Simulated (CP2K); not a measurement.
**C2H7BN2 (SMILES CC1NB1N) at MNDO**

What is the energy change on altering one bond length of C2H7BN2 at MNDO? 

The calculation is run with CP2K 2026.2.

2 further runs of the same task are left out: 2 set aside as unsound or not needed.

## (1) Starting point

C2H7BN2 has 12 atoms, charge 0, and is taken as a singlet. As SMILES, `CC1NB1N`. The shape is that of a GFN2-xTB optimisation.

Bond lengths: C1–C2 1.519 Å, C2–N3 1.468 Å, C2–B4 1.547 Å, N3–B4 1.369 Å, B4–N5 1.387 Å, C1–H6 1.089 Å, C1–H7 1.092 Å, C1–H8 1.089 Å, C2–H9 1.093 Å, N3–H10 1.000 Å, N5–H11 1.004 Å, N5–H12 1.004 Å. Some angles: C1–C2–N3 117.8°, C1–C2–B4 123.1°, N3–C2–B4 54.0°, C2–N3–B4 66.0°, C2–B4–N3 60.1°, C2–B4–N5 155.5°, N3–B4–N5 144.4°, C1–C2–H9 111.4°, N3–C2–H9 113.5°, B4–C2–H9 123.2°.

## (2) A single-point energy at MNDO

File gas.inp:

```
&GLOBAL
    PROJECT_NAME gas
    RUN_TYPE ENERGY
    PRINT_LEVEL MEDIUM
&END GLOBAL

&FORCE_EVAL
    METHOD Quickstep
    &DFT
        &QS
            METHOD MNDO
            EPS_DEFAULT 1.0E-10
            &SE
                &COULOMB
                    CUTOFF [angstrom] 50
                    RC_RANGE [angstrom] 0
                &END COULOMB
                &EXCHANGE
                    CUTOFF [angstrom] 50
                    RC_RANGE [angstrom] 0
                &END EXCHANGE
            &END SE
        &END QS
        &POISSON
            PERIODIC NONE
            POISSON_SOLVER ANALYTIC
        &END POISSON
        &SCF
            SCF_GUESS ATOMIC
            EPS_SCF 1.0E-07
            MAX_SCF 150
            ADDED_MOS 2
            &DIAGONALIZATION
                ALGORITHM STANDARD
            &END DIAGONALIZATION
            &MIXING
                METHOD DIRECT_P_MIXING
                ALPHA 0.4
            &END MIXING
        &END SCF
        &PRINT
            &MOMENTS
                PERIODIC F
                REFERENCE COM
                MAX_MOMENT 1
            &END MOMENTS
            &MO ON
                ENERGIES T
                OCCUPATION_NUMBERS T
                NDIGITS 6
                &EACH
                    QS_SCF 0
                &END EACH
                ADD_LAST NUMERIC
            &END MO
            &HIRSHFELD OFF
            &END HIRSHFELD
        &END PRINT
    &END DFT
    &SUBSYS
        # box in angstrom
        &CELL
            ABC 11.8 11.9 12.1
            PERIODIC NONE
        &END CELL
        &COORD
            C      4.899095     6.781585     7.260315
            C      6.095285     6.901075     6.330975
            N      7.359805     6.292185     6.761005
            B      6.784435     5.679045     5.680265
            N      6.914465     4.637535     4.774085
            H      3.984295     7.031235     6.724965
            H      4.990195     7.460025     8.110725
            H      4.811305     5.764565     7.638855
            H      6.209005     7.921825     5.956575
            H      7.815705     6.313245     7.650845
            H      7.671565     3.978175     4.806045
            H      6.301615     4.509645     3.989275
        &END COORD
    &END SUBSYS
&END FORCE_EVAL
```

Run with:

```bash
$ OMP_NUM_THREADS=1 cp2k.psmp -i gas.inp > gas.out 2>&1
```

The program printed, cut to the lines that bear on the results:

```text
CP2K| version string:                                       CP2K version 2026.2
[...]
 GLOBAL| Method name                                                        CP2K
[...]
 GLOBAL| Run type                                                         ENERGY
[...]
                             - Atoms:                                         12
[...]
                             - Spherical basis functions:                     27
[...]
 Number of electrons:                                                         28
[...]
     1 P_Mix/Diag. 0.40E+00    0.0     0.80002597       -21.6977774648 -2.17E+01
[...]
    20 DIIS/Diag.  0.51E-07    0.0     0.00000005       -30.8786748623  2.84E-14
  *** SCF run converged in    20 steps ***
  Core-core repulsion energy [eV]:                           2033.78136944891412
  Core Hamiltonian energy [eV]:                             -1317.80495289936312
  Two-electron integral energy [eV]:                        -3112.45578242020201
  Electronic energy [eV]:                                   -2874.03284410946389
  Total energy [eV]:                                         -840.25147466055000
  Atomic reference energy [eV]:                               840.11476829386947
  Heat of formation [kcal/mol]:                                -3.15252395753602
[...]
 SE_DIPOLE| Moment [Debye]         -0.07213864       1.26130080       0.35089044
 SE_DIPOLE| Derivative [a.u.]       0.00000000       0.00000000       0.00000000
 ENERGY| Total FORCE_EVAL ( QS ) energy [hartree]            -30.878674862326058
[...]
```

It took 0.28 s on 1 thread of Arm Neoverse V1, shared host.

## (3) The distorted shape, same level

File run.inp:

```
&GLOBAL
  PROJECT run
  RUN_TYPE ENERGY
  PRINT_LEVEL MEDIUM
&END GLOBAL

&FORCE_EVAL
  METHOD QS
  &DFT
    # Quickstep
    &QS
      METHOD MNDO
      EPS_DEFAULT 1.0E-10
      &SE
        &COULOMB
          CUTOFF [angstrom] 50
          RC_RANGE [angstrom] 0
        &END COULOMB
        &EXCHANGE
          CUTOFF [angstrom] 50
          RC_RANGE [angstrom] 0
        &END EXCHANGE
      &END SE
    &END QS
    &POISSON
      PERIODIC NONE
      POISSON_SOLVER ANALYTIC
    &END POISSON
    # SCF settings
    &SCF
      SCF_GUESS ATOMIC
      EPS_SCF 1.0E-07
      MAX_SCF 150
      ADDED_MOS 2
      &DIAGONALIZATION
        ALGORITHM STANDARD
      &END DIAGONALIZATION
      &MIXING
        METHOD DIRECT_P_MIXING
        ALPHA 0.4
      &END MIXING
    &END SCF
    # extra output
    &PRINT
      &MOMENTS
        PERIODIC F
        REFERENCE COM
        MAX_MOMENT 1
      &END MOMENTS
      &MO ON
        ENERGIES T
        OCCUPATION_NUMBERS T
        NDIGITS 6
        &EACH
          QS_SCF 0
        &END EACH
        ADD_LAST NUMERIC
      &END MO
      &HIRSHFELD OFF
      &END HIRSHFELD
    &END PRINT
  &END DFT
  # atoms, cell and kinds
  &SUBSYS
    # box in angstrom
    &CELL
      ABC 11.8 12.6 12.1
      PERIODIC NONE
    &END CELL
    &COORD
      C      4.899095     6.825353     7.260315
      C      6.095285     6.944843     6.330975
      N      7.359805     6.335953     6.761005
      B      6.784435     5.722813     5.680265
      N      6.914465     4.681303     4.774085
      H      3.984295     7.075003     6.724965
      H      4.990195     7.503793     8.110725
      H      4.811305     5.808333     7.638855
      H      6.277239     8.578057     5.731930
      H      7.815705     6.357013     7.650845
      H      7.671565     4.021943     4.806045
      H      6.301615     4.553413     3.989275
    &END COORD
  &END SUBSYS
&END FORCE_EVAL
```

Run with:

```bash
$ OMP_NUM_THREADS=1 cp2k.psmp -i run.inp > run.out 2>&1
```

The program printed, cut to the lines that bear on the results:

```text
CP2K| version string:                                       CP2K version 2026.2
[...]
 GLOBAL| Method name                                                        CP2K
[...]
 GLOBAL| Run type                                                         ENERGY
[...]
                             - Atoms:                                         12
[...]
                             - Spherical basis functions:                     27
[...]
 Number of electrons:                                                         28
[...]
     1 P_Mix/Diag. 0.40E+00    0.0     0.79088795       -21.8580118090 -2.19E+01
[...]
    18 DIIS/Diag.  0.27E-07    0.0     0.00000004       -30.7628810046 -1.42E-14
  *** SCF run converged in    18 steps ***
  Core-core repulsion energy [eV]:                           2003.70910157466824
  Core Hamiltonian energy [eV]:                             -1310.50803005778403
  Two-electron integral energy [eV]:                        -3060.60327013516326
  Electronic energy [eV]:                                   -2840.80966512536543
  Total energy [eV]:                                         -837.10056355069753
  Atomic reference energy [eV]:                               840.11476829386947
  Heat of formation [kcal/mol]:                                69.50921816225429
[...]
 SE_DIPOLE| Moment [Debye]         -0.05953003       2.04292040       0.00217643
 SE_DIPOLE| Derivative [a.u.]       0.00000000       0.00000000       0.00000000
 ENERGY| Total FORCE_EVAL ( QS ) energy [hartree]            -30.762881004635382
[...]
```

Wall time 0.26 s (1 thread of Arm Neoverse V1, shared host).

## (4) Summary of results

Level: MNDO.

| quantity | value |
| --- | --- |
| first shape: total energy | -30.87867 Eh |
| first shape: dipole moment | 1.31 D |
| first shape: HOMO energy | -9.52 eV |
| first shape: LUMO energy | 1.79 eV |
| first shape: HOMO–LUMO gap | 11.31 eV |
| first shape: heat of formation | -3.2 kcal/mol |
| distorted shape: total energy | -30.76288 Eh |
| distorted shape: dipole moment | 2.04 D |
| distorted shape: HOMO energy | -9.03 eV |
| distorted shape: LUMO energy | 1.09 eV |
| distorted shape: HOMO–LUMO gap | 10.12 eV |
| distorted shape: heat of formation | 69.5 kcal/mol |
| energy change with the C2–H9 bond stretched from 1.093 to 1.749 Å | 3.151 eV |

**Reading.** With the C2–H9 bond stretched from 1.093 to 1.749 Å the energy rises by 3.15 eV (73 kcal/mol). The first shape isn't relaxed at this level, so the change isn't measured from a minimum.
